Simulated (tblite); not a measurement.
**GFN1-xTB run of C2H2OSe (SMILES OC1=C[Se]1)**

Wanted: a structure relaxation of C2H2OSe. The job is set up through a Python script.

The calculation is run with tblite 0.8.0.

18 further runs of the same task are left out: 18 set aside as unsound or not needed.

**1. The molecule**

The species is C2H2OSe (6 atoms), meant as a singlet with charge 0. SMILES: `OC1=C[Se]1`. The shape comes from GFN2-xTB, which is rough for such elements, and wasn't checked as a minimum. This is one conformer, not always the lowest. The run starts from this shape.

Bond lengths: O1–C2 1.301 Å, C2–C3 1.280 Å, C2–Se4 1.999 Å, C3–Se4 2.027 Å, O1–H5 0.966 Å, C3–H6 1.060 Å. Angles: O1–C2–C3 151.1°, O1–C2–Se4 136.2°, C3–C2–Se4 72.6°, C2–C3–Se4 70.3°, C2–Se4–C3 37.1°, C2–O1–H5 112.5°, C2–C3–H6 154.8°, Se4–C3–H6 134.9°.

**2. A geometry optimisation at GFN1-xTB**

Input file molecule.xyz:

```xyz
6

O      0.051250     1.331410    -0.739970
C      0.032350     0.198140    -0.101480
C      0.603040    -0.691750     0.620880
Se    -1.303010    -1.253900     0.222350
H     -0.792120     1.528270    -1.167690
H      1.408490    -1.112170     1.165920
```

Input file run.py:

```python
"""GFN1-xTB geometry optimisation"""
import json
import numpy as np
from tblite.interface import Calculator
from tblite.interface import symbols_to_numbers
from scipy.optimize import minimize

symbols = list(map(str, np.loadtxt("molecule.xyz", skiprows=2, usecols=0, dtype=str, ndmin=1)))
numbers = np.array(symbols_to_numbers(symbols))
positions = np.loadtxt("molecule.xyz", skiprows=2, usecols=(1, 2, 3), ndmin=2) / 0.5291772

calc = Calculator("GFN1-xTB", numbers, positions, charge=0, uhf=0)
calc.set("verbosity", 0)
calc.set("accuracy", 0.01)
last, frames, energies, grads = [None], [], [], []

def fun(x):
    calc.update(x.reshape(-1, 3))
    last[0] = calc.singlepoint(last[0])
    return float(last[0].get('energy')), last[0].get('gradient').ravel()

def show(x):
    e, g = fun(x)
    frames.append(x.reshape(-1, 3).tolist())
    energies.append(e)
    grads.append(g.reshape(-1, 3).tolist())
    print(f"{len(energies) - 1:4d} {e:16.9f} {np.abs(g).max():12.3e} {np.linalg.norm(g):12.3e}")

print("step      energy/Eh       max grad     grad norm")
show(positions.ravel())
opt = minimize(fun, positions.ravel(), jac=True, method="BFGS", callback=show, options={"gtol": 3e-05, "maxiter": 500})
print("converged:", opt.success, "-", opt.message)
fun(opt.x)
sp = last[0]
final = opt.x.reshape(-1, 3)
print("final geometry (angstrom)")
for s, p in zip(symbols, final * 0.529177210903):
    print(f"{s:<2} {p[0]:12.6f} {p[1]:12.6f} {p[2]:12.6f}")
print(f"E(total): {sp.get('energy') * 27.211386:.8f} eV")
eps = np.atleast_2d(sp.get("orbital-energies")) * 27.211386
occ = np.atleast_2d(sp.get("orbital-occupations"))
filled = occ.sum(axis=0) if eps.shape[0] == 1 else occ[0]
homo = np.nonzero(filled > 0.5)[0].max()
print(f"HOMO {eps[0, homo]:.4f} eV")
if homo + 1 < eps.shape[1]:
    print(f"LUMO {eps[0, homo + 1]:.4f} eV, gap {eps[0, homo + 1] - eps[0, homo]:.4f} eV")
mu = sp.get("dipole") * 2.541746
print(f"Dipole moment: {np.linalg.norm(mu):.4f} D, components " + " ".join(f"{c:.4f}" for c in mu))
q = sp.get("charges")
print("Charges:", " ".join(f"{s}{i + 1}={c:+.4f}" for i, (s, c) in enumerate(zip(symbols, q))))
out = {k: np.asarray(sp.get(k)).tolist() for k in ("energy", "gradient", "charges", "dipole", "orbital-energies", "orbital-occupations")}
out.update(symbols=symbols, positions=(positions * 0.529177210903).tolist(), final=final.tolist(), frames=frames, step_energies=energies, grads=grads, success=bool(opt.success))
json.dump(out, open("results.json", "w"))
```

Started as:

```console
$ python run.py
```

The program printed:

```text
step      energy/Eh       max grad     grad norm
   0    -13.246715905    2.408e-02    3.734e-02
   1    -13.247362042    1.488e-02    2.840e-02
   2    -13.247798210    5.075e-03    1.010e-02
   3    -13.247896205    3.199e-03    5.701e-03
   4    -13.247938670    2.440e-03    5.191e-03
   5    -13.247993047    3.220e-03    5.764e-03
   6    -13.248048308    2.939e-03    5.722e-03
   7    -13.248093252    2.256e-03    4.539e-03
   8    -13.248121916    1.724e-03    3.605e-03
   9    -13.248143106    2.022e-03    3.322e-03
  10    -13.248160780    1.716e-03    3.067e-03
  11    -13.248174248    1.383e-03    2.574e-03
  12    -13.248183758    1.198e-03    2.057e-03
  13    -13.248189900    8.941e-04    1.615e-03
  14    -13.248193416    5.381e-04    1.251e-03
  15    -13.248195673    5.124e-04    1.097e-03
  16    -13.248197878    5.025e-04    1.123e-03
  17    -13.248200100    5.285e-04    1.070e-03
  18    -13.248201567    3.281e-04    7.585e-04
  19    -13.248202233    2.909e-04    5.109e-04
  20    -13.248202636    2.511e-04    4.785e-04
  21    -13.248203059    2.025e-04    4.888e-04
  22    -13.248203373    1.512e-04    3.454e-04
  23    -13.248203475    5.224e-05    1.192e-04
  24    -13.248203486    9.178e-06    1.938e-05
converged: True - Optimization terminated successfully.
final geometry (angstrom)
O      0.063053     1.320748    -0.728893
C     -0.015779     0.162725    -0.098864
C      0.583146    -0.711170     0.625042
Se    -1.302498    -1.255717     0.223452
H     -0.764003     1.552289    -1.171610
H      1.436081    -1.068875     1.150884
E(total): -360.50197886 eV
HOMO -9.3830 eV
LUMO -6.1770 eV, gap 3.2059 eV
Dipole moment: 1.8640 D, components -1.4327 0.7224 -0.9488
Charges: O1=-0.4860 C2=+0.2657 C3=-0.1475 Se4=-0.0571 H5=+0.3620 H6=+0.0629
```

Wall time 0.71 s (1 thread of Intel Xeon at 2.70GHz, shared host).

The path in brief:

| step | energy from the first frame kept (eV) | largest force (eV/Å) |
| --- | --- | --- |
| 0 | 0.0000 | 1.4409 |
| 1 | -0.0176 | 1.0052 |
| 2 | -0.0295 | 0.3114 |
| 3 | -0.0321 | 0.1875 |
| 4 | -0.0333 | 0.1343 |
| 5 | -0.0348 | 0.1842 |
| 6 | -0.0363 | 0.1871 |
| 7 | -0.0375 | 0.1403 |
| 8 | -0.0383 | 0.1217 |
| 9 | -0.0388 | 0.1252 |
| 10 | -0.0393 | 0.0953 |
| 11 | -0.0397 | 0.0774 |
| 12 | -0.0399 | 0.0729 |
| 13 | -0.0401 | 0.0515 |
| 14 | -0.0402 | 0.0380 |
| 15 | -0.0403 | 0.0294 |
| 16 | -0.0403 | 0.0381 |
| 17 | -0.0404 | 0.0408 |
| 18 | -0.0404 | 0.0250 |
| 19 | -0.0404 | 0.0176 |
| 20 | -0.0405 | 0.0154 |
| 21 | -0.0405 | 0.0162 |
| 22 | -0.0405 | 0.0111 |
| 23 | -0.0405 | 0.0034 |
| 24 | -0.0405 | 0.0006 |

After the run. Bond lengths: O1–C2 1.321 Å, C2–C3 1.283 Å, C2–Se4 1.942 Å, C3–Se4 2.003 Å, O1–H5 0.966 Å, C3–H6 1.064 Å. Angles: O1–C2–C3 147.0°, O1–C2–Se4 139.4°, C3–C2–Se4 73.6°, C2–C3–Se4 68.5°, C2–Se4–C3 37.9°, C2–O1–H5 112.2°, C2–C3–H6 151.9°, Se4–C3–H6 139.7°.

**3. Results**

Level: GFN1-xTB.

```
               quantity         value
total energy at the end  -13.24820 Eh
          dipole moment        1.86 D
            HOMO energy      -9.38 eV
            LUMO energy      -6.18 eV
          HOMO–LUMO gap       3.21 eV
```

What this shows: At the final geometry: Bond lengths: O1–C2 1.321 Å, C2–C3 1.283 Å, C2–Se4 1.942 Å, C3–Se4 2.003 Å, O1–H5 0.966 Å, C3–H6 1.064 Å. Angles: O1–C2–C3 147.0°, O1–C2–Se4 139.4°, C3–C2–Se4 73.6°, C2–C3–Se4 68.5°, C2–Se4–C3 37.9°, C2–O1–H5 112.2°, C2–C3–H6 151.9°, Se4–C3–H6 139.7°. The optimisation took 24 steps and changed the energy by -0.040 eV. Mulliken charges run from -0.49 on O1 to +0.36 on H5.
